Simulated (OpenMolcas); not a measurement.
# Eu³⁺ with 6 ligands (oxide): CASSCF levels and susceptibility

Aim: the ligand-field states of Eu³⁺ in this surrounding, its lowest levels with spin-orbit coupling and its magnetic susceptibility.

The numbers are computed with OpenMolcas 26.06 (state-averaged CASSCF, spin-orbit coupling by RASSI with atomic mean-field integrals), except any that are marked as measured or tabulated.

## Step 1: Starting point

* Species: Eu³⁺ (europium, Z = 63, 60 electrons)
* Basis: ANO-RCC-VDZP [7s6p4d2f1g], 152 functions with the ligands
* Scalar Hamiltonian: DKH2, point nucleus
* Inactive shells: 1s 2s 2p 3s 3p 3d 4s 4p 4d 5s 5p of the metal, and all ligand shells
* Active space: 6 electrons in 7 orbitals (4f)
* Some configurations of this space: 4f⁶
* Orbitals: optimised for the highest spin of each parity, averaged over all roots

The outer shells:

4f6
```
4f [↑ ][↑ ][↑ ][↑ ][↑ ][↑ ][  ]
```

Eu³⁺ is taken with 6 ligands (oxide) in octahedron coordination (Oh) at 2.33 Å. A charge of +1.5 e stands 2.4 Å behind each ligand. Ligand basis ANO-RCC-VDZP. The distances are assumed, not relaxed.

```xyz
7

Eu    0.0000    0.0000    0.0000
O     2.3300    0.0000    0.0000
O     0.0000    2.3300    0.0000
O    -2.3300    0.0000    0.0000
O     0.0000   -2.3300    0.0000
O     0.0000    0.0000    2.3300
O     0.0000    0.0000   -2.3300
```

The work runs as a chain of OpenMolcas steps in one folder; each step below is one input file. Labels, J, g values, rates, χT and fits are worked out afterwards by a script from the matrices that RASSI stores. The input lists half of the charges; inversion (Group=XYZ) makes the rest.

## Step 2: GATEWAY and SEWARD: basis and integrals

Input file a.inp:

```
&GATEWAY
Coord
7

Eu 0.0 0.0 0.0
O 2.330000 0.000000 0.000000
O 0.000000 2.330000 0.000000
O -2.330000 0.000000 0.000000
O 0.000000 -2.330000 0.000000
O 0.000000 0.000000 2.330000
O 0.000000 0.000000 -2.330000
Basis=Eu.ANO-RCC-VDZP,O.ANO-RCC-VDZP
Group=XYZ
NoMove
AngMom=0.0 0.0 0.0
AMFI
RICD
XField
3 Angstrom 0
4.730000 0.000000 0.000000 1.500000
0.000000 4.730000 0.000000 1.500000
0.000000 0.000000 4.730000 1.500000
&SEWARD
```

Run with:

```bash
> OMP_NUM_THREADS=1 MOLCAS_MEM=2457 MOLCAS_PROJECT=a pymolcas a.inp > a.log
```

Standard output:

```text
Basis set label: EU.ANO-RCC...7S6P4D2F1G.

      Electronic valence basis set:
      ------------------
      Associated Effective Charge  63.000000 au
      Associated Actual Charge     63.000000 au
      Nuclear Model: Point charge

      Shell  nPrim  nBasis  Cartesian Spherical Contaminant
         s      25       7        X
         p      22       6        X
         d      15       4                 X
         f      11       2                 X
         g       4       1                 X
                  Relativistic Douglas-Kroll-Hess integrals:
                    - DKH order of Hamiltonian: 2
                    - DKH order of Properties : 0
                  Atomic mean-field integrals
```

## Step 3: Reference wave functions, septets of even parity, 7 roots

Input file a.inp:

```
&RASSCF
FileOrb=start.orb
Symmetry=1
Spin=7
nActEl=6 0 0
Inactive=30 27
Ras2=0 7
CIRoot=7 7 1
SDav=7
CIMx=300
Iter=150 100
PrWF=0.3
OrbListing=Nothing
MaxOrb=0
LevShft=1.0
>>> COPY $Project.JobIph JOB001
```

Run with:

```bash
> OMP_NUM_THREADS=1 MOLCAS_MEM=2457 MOLCAS_PROJECT=a pymolcas a.inp > a.log
```

start.orb holds start orbitals that the driver prepared beforehand, or those of the step before.

Standard output, shortened:

```text
[...]
      Number of active orbitals                  7
[...]
      Spin quantum number                      3.0
[...]
      Active orbitals                            0   7
[...]
      Number of CSFs                             7
      Number of root(s) required                 7
[...]
      Convergence after 15 iterations
[...]
      Natural orbitals and occupation numbers for root  1
      sym 2:   1.000000   1.000000   1.000000   1.000000  -0.000000   1.000000   1.000000
      Natural orbitals and occupation numbers for root  2
      sym 2:   0.000000   1.000000   1.000000   1.000000   1.000000   1.000000   1.000000
      Natural orbitals and occupation numbers for root  3
      sym 2:   1.000000   1.000000   1.000000   0.000000   1.000000   1.000000   1.000000
::    RASSCF root number  1 Total energy: -11288.55430770
::    RASSCF root number  2 Total energy: -11288.55430770
::    RASSCF root number  3 Total energy: -11288.55430770
::    RASSCF root number  4 Total energy: -11288.55206455
::    RASSCF root number  5 Total energy: -11288.55206455
::    RASSCF root number  6 Total energy: -11288.55206455
::    RASSCF root number  7 Total energy: -11288.55137188
```

## Step 4: CASSCF: quintets of even parity, 140 roots

Input file a.inp:

```
&RASSCF
FileOrb=start.orb
Symmetry=1
Spin=5
nActEl=6 0 0
Inactive=30 27
Ras2=0 7
CIRoot=140 140 1
SDav=140
CIMx=300
Iter=150 100
PrWF=0.3
OrbListing=Nothing
MaxOrb=0
CIOnly
LevShft=1.0
>>> COPY $Project.JobIph JOB002
```

Run with:

```bash
> OMP_NUM_THREADS=1 MOLCAS_MEM=2457 MOLCAS_PROJECT=a pymolcas a.inp > a.log
```

Standard output, shortened:

```text
[...]
      Number of active orbitals                  7
[...]
      Spin quantum number                      2.0
[...]
      Active orbitals                            0   7
[...]
      Number of CSFs                           140
      Number of root(s) required               140
[...]
      Natural orbitals and occupation numbers for root  1
      sym 2:   0.760607   0.881414   0.912900   0.919360   0.760617   0.845759   0.919344
      Natural orbitals and occupation numbers for root  2
      sym 2:   0.920712   0.881799   0.911428   0.760335   0.919236   0.761111   0.845380
      Natural orbitals and occupation numbers for root  3
      sym 2:   0.920713   0.881801   0.760336   0.761111   0.845378   0.919245   0.911416
::    RASSCF root number  1 Total energy: -11288.44313741
::    RASSCF root number  2 Total energy: -11288.44313741
::    RASSCF root number  3 Total energy: -11288.44313741
[...]
::    RASSCF root number 27 Total energy: -11288.42150792
::    RASSCF root number 28 Total energy: -11288.42150792
::    RASSCF root number 29 Total energy: -11288.42030733
::    RASSCF root number 30 Total energy: -11288.42030733
```

CIOnly: the orbitals of an earlier block are kept, and only the CI is solved.

## Step 5: CASSCF: triplets of even parity, 162 roots

Input file a.inp:

```
&RASSCF
FileOrb=start.orb
Symmetry=1
Spin=3
nActEl=6 0 0
Inactive=30 27
Ras2=0 7
CIRoot=162 162 1
SDav=588
CIMx=300
Iter=150 100
PrWF=0.3
OrbListing=Nothing
MaxOrb=0
CIOnly
LevShft=1.0
>>> COPY $Project.JobIph JOB003
```

Standard output, shortened:

```text
[...]
      Number of active orbitals                  7
[...]
      Spin quantum number                      1.0
[...]
      Active orbitals                            0   7
[...]
      Number of CSFs                           588
      Number of root(s) required               162
[...]
      Natural orbitals and occupation numbers for root  1
      sym 2:   0.817336   0.811487   0.912991   0.816876   0.815700   0.912918   0.912692
      Natural orbitals and occupation numbers for root  2
      sym 2:   0.817311   0.802415   0.913790   0.815253   0.826520   0.911890   0.912822
      Natural orbitals and occupation numbers for root  3
      sym 2:   0.815247   0.802447   0.911887   0.817343   0.826461   0.913783   0.912832
::    RASSCF root number  1 Total energy: -11288.34996066
::    RASSCF root number  2 Total energy: -11288.34996066
::    RASSCF root number  3 Total energy: -11288.34996066
[...]
::    RASSCF root number 27 Total energy: -11288.34083185
::    RASSCF root number 28 Total energy: -11288.34074761
::    RASSCF root number 29 Total energy: -11288.34074761
::    RASSCF root number 30 Total energy: -11288.34074761
```

CIOnly: the orbitals of an earlier block are kept, and only the CI is solved.

## Step 6: RASSI: spin-orbit coupling between the states

Input file a.inp:

```
&RASSI
NrOfJobIphs=3 7 77 3
1 2 3 4 5 6 7
1 2 3 4 5 6 7 8 9 10 11 12 13 14 15 16 17 18 19 20 21 22 23 24 25 26 27
28 29 30 31 32 33 34 35 36 37 38 39 40 41 42 43 44 45 46 47 48 49 50 51
52 53 54 55 56 57 58 59 60 61 62 63 64 65 66 67 68 69 70 71 72 73 74 75
76 77
1 2 3
IphNames
JOB001
JOB002
JOB003
EJob
SpinOrbit
DIPRint=1.0
SOCoupling=1000.0
Subsets=2
Property=9
'ANGMOM' 1 'ANGMOM' 2 'ANGMOM' 3 'MLTPL  1' 1 'MLTPL  1' 2 'MLTPL  1' 3
'AMFI' 1 'AMFI' 2 'AMFI' 3
SOProperty=3
'ANGMOM' 1 'ANGMOM' 2 'ANGMOM' 3
```

Standard output, shortened:

```text
SPIN-FREE ENERGIES:
  (Shifted by EMIN (a.u.) =     -11288.5543077040)
 SF State       Relative EMIN(au)   Rel lowest level(eV)    D:o, cm**(-1)
     1             0.0000000000        0.0000000000              0.0000
     2             0.0000000000        0.0000000000              0.0000
     3             0.0000000000        0.0000000000              0.0000
     4             0.0022431492        0.0610391995            492.3143
     5             0.0022431492        0.0610391995            492.3143
     6             0.0022431492        0.0610391995            492.3143
     7             0.0029358265        0.0798879102            644.3394
     8             0.1111703755        3.0251000281          24399.0772
     9             0.1111703755        3.0251000281          24399.0772
    10             0.1111703755        3.0251000281          24399.0772
[...]
Eigenvalues of complex Hamiltonian:
   -----------------------------------
  (Shifted by EMIN (a.u.) =     -11288.5543077040)
 SO State       Relative EMIN(au)   Rel lowest level(eV)    D:o, cm**(-1)
     1            -0.0165405913        0.0000000000              0.0000
     2            -0.0148829920        0.0451055765            363.8010
     3            -0.0148829920        0.0451055755            363.8010
     4            -0.0148829920        0.0451055766            363.8010
     5            -0.0123731528        0.1134017811            914.6470
     6            -0.0123731528        0.1134017801            914.6470
     7            -0.0115484379        0.1358434160           1095.6510
     8            -0.0115484379        0.1358434165           1095.6510
     9            -0.0115484379        0.1358434161           1095.6510
    10            -0.0080569135        0.2308526354           1861.9521
    11            -0.0078006666        0.2378254689           1918.1918
[...]
```

Time for these steps: 96 s (1 thread of Arm Neoverse V1, shared host).

States without spin-orbit coupling:

```tsv
state	degeneracy	E (cm-1)	free-ion L (%)
7T1	3	0	F (100)
7T2	3	492	F (100)
7A2	1	644	F (100)
5T2	3	24399	D (100)
5E	2	24527	D (100)
5T2	3	27611	L (100)
5E	2	27646	L (99)
5T1	3	27738	L (99)
5T2	3	27952	L (98)
5E	2	28243	L (100)
5T1	3	28268	L (100)
5A1	1	28307	L (100)
5A1	1	29083	G (100)
5T1	3	29116	G (99)
5E	2	29146	G (99)
5T2	3	29410	G (98)
5T1	3	33407	H (100)
5T2	3	33630	H (100)
5E	2	33892	H (100)
5T1	3	33972	H (100)
```

With spin-orbit coupling:

```
E (cm-1)  Degeneracy  Label  2S+1     J  abs mJ (%)
     0.0           1     A1     7  0.14     0 (100)
   363.8           3     T1     7  1.07      1 (66)
   914.6           2      E     7  2.03      2 (50)
    1096           3     T2     7  2.08      1 (65)
    1862           1     A2     7  3.02     2 (100)
    1918           3     T2     7  3.00      1 (42)
    1976           3     T1     7  3.02      3 (41)
    2789           3     T2     7  3.99      3 (57)
    3035           1     A1     7  4.00      0 (58)
    3038           3     T1     7  4.01      1 (58)
    3040           2      E     7  4.03      2 (50)
    3996           3     T1     7  4.98      3 (59)
    4032           3     T2     7  5.04      2 (33)
    4033           2      E     7  5.00      2 (50)
    4234           3     T1     7  5.01      5 (34)
    5194           2      E     7  5.98      0 (43)
    5216           3     T2     7  5.98      1 (53)
    5275           1     A2     7  5.99      2 (69)
    5421           3     T2     7  5.98      5 (40)
    5453           3     T1     7  5.99      4 (33)
    5479           1     A1     7  6.00      4 (87)
   20676           1     A1     5  0.03     0 (100)
   22207           3     T1     5  1.01      1 (67)
   24802           3     T2     5  2.01      1 (67)
```

The table of states holds 20 of 36 computed; the rest, higher up, is left out.

Powder χT (cm³ K/mol): 0.01 at 2 K, 0.03 at 5 K, 0.06 at 10 K, 0.11 at 20 K, 0.29 at 50 K, 0.57 at 100 K, 0.84 at 150 K, 1.05 at 200 K, 1.21 at 250 K, 1.34 at 300 K.

The orbitals of the open shell are 100 to 100 % metal; the Mulliken charge of the metal is +2.18 e.

## Step 7: Summary of results

| quantity | value |
| --- | --- |
| method | CASSCF |
| spin-free ground state | 7T1, 3-fold in its orbital part |
| first state of the same spin within the active space | 7T2 at 492 cm⁻¹ |
| lowest level | 1-fold A1 |
| next level | 363.8 cm⁻¹ |
| χT at 300 K | 1.34 cm³ K/mol |
| effective moment at 300 K | 3.28 μB |

**Reading.** The spin-free ground state (7T1) comes to 100 % from free-ion F terms and keeps the highest spin of the shell. The quintets, triplets rest on orbitals optimised for another spin in at least one step, which raises them against the optimised states. Not all states of the active space went into the spin-orbit step. High states of lower spin are left out of the spin-orbit mixing, and CASSCF puts spin-flip levels too high. Spin-orbit splittings of 6p shells come out too small at this level. Bare point charges leave oxide and sulfide ligands too diffuse, so the field comes out too small.
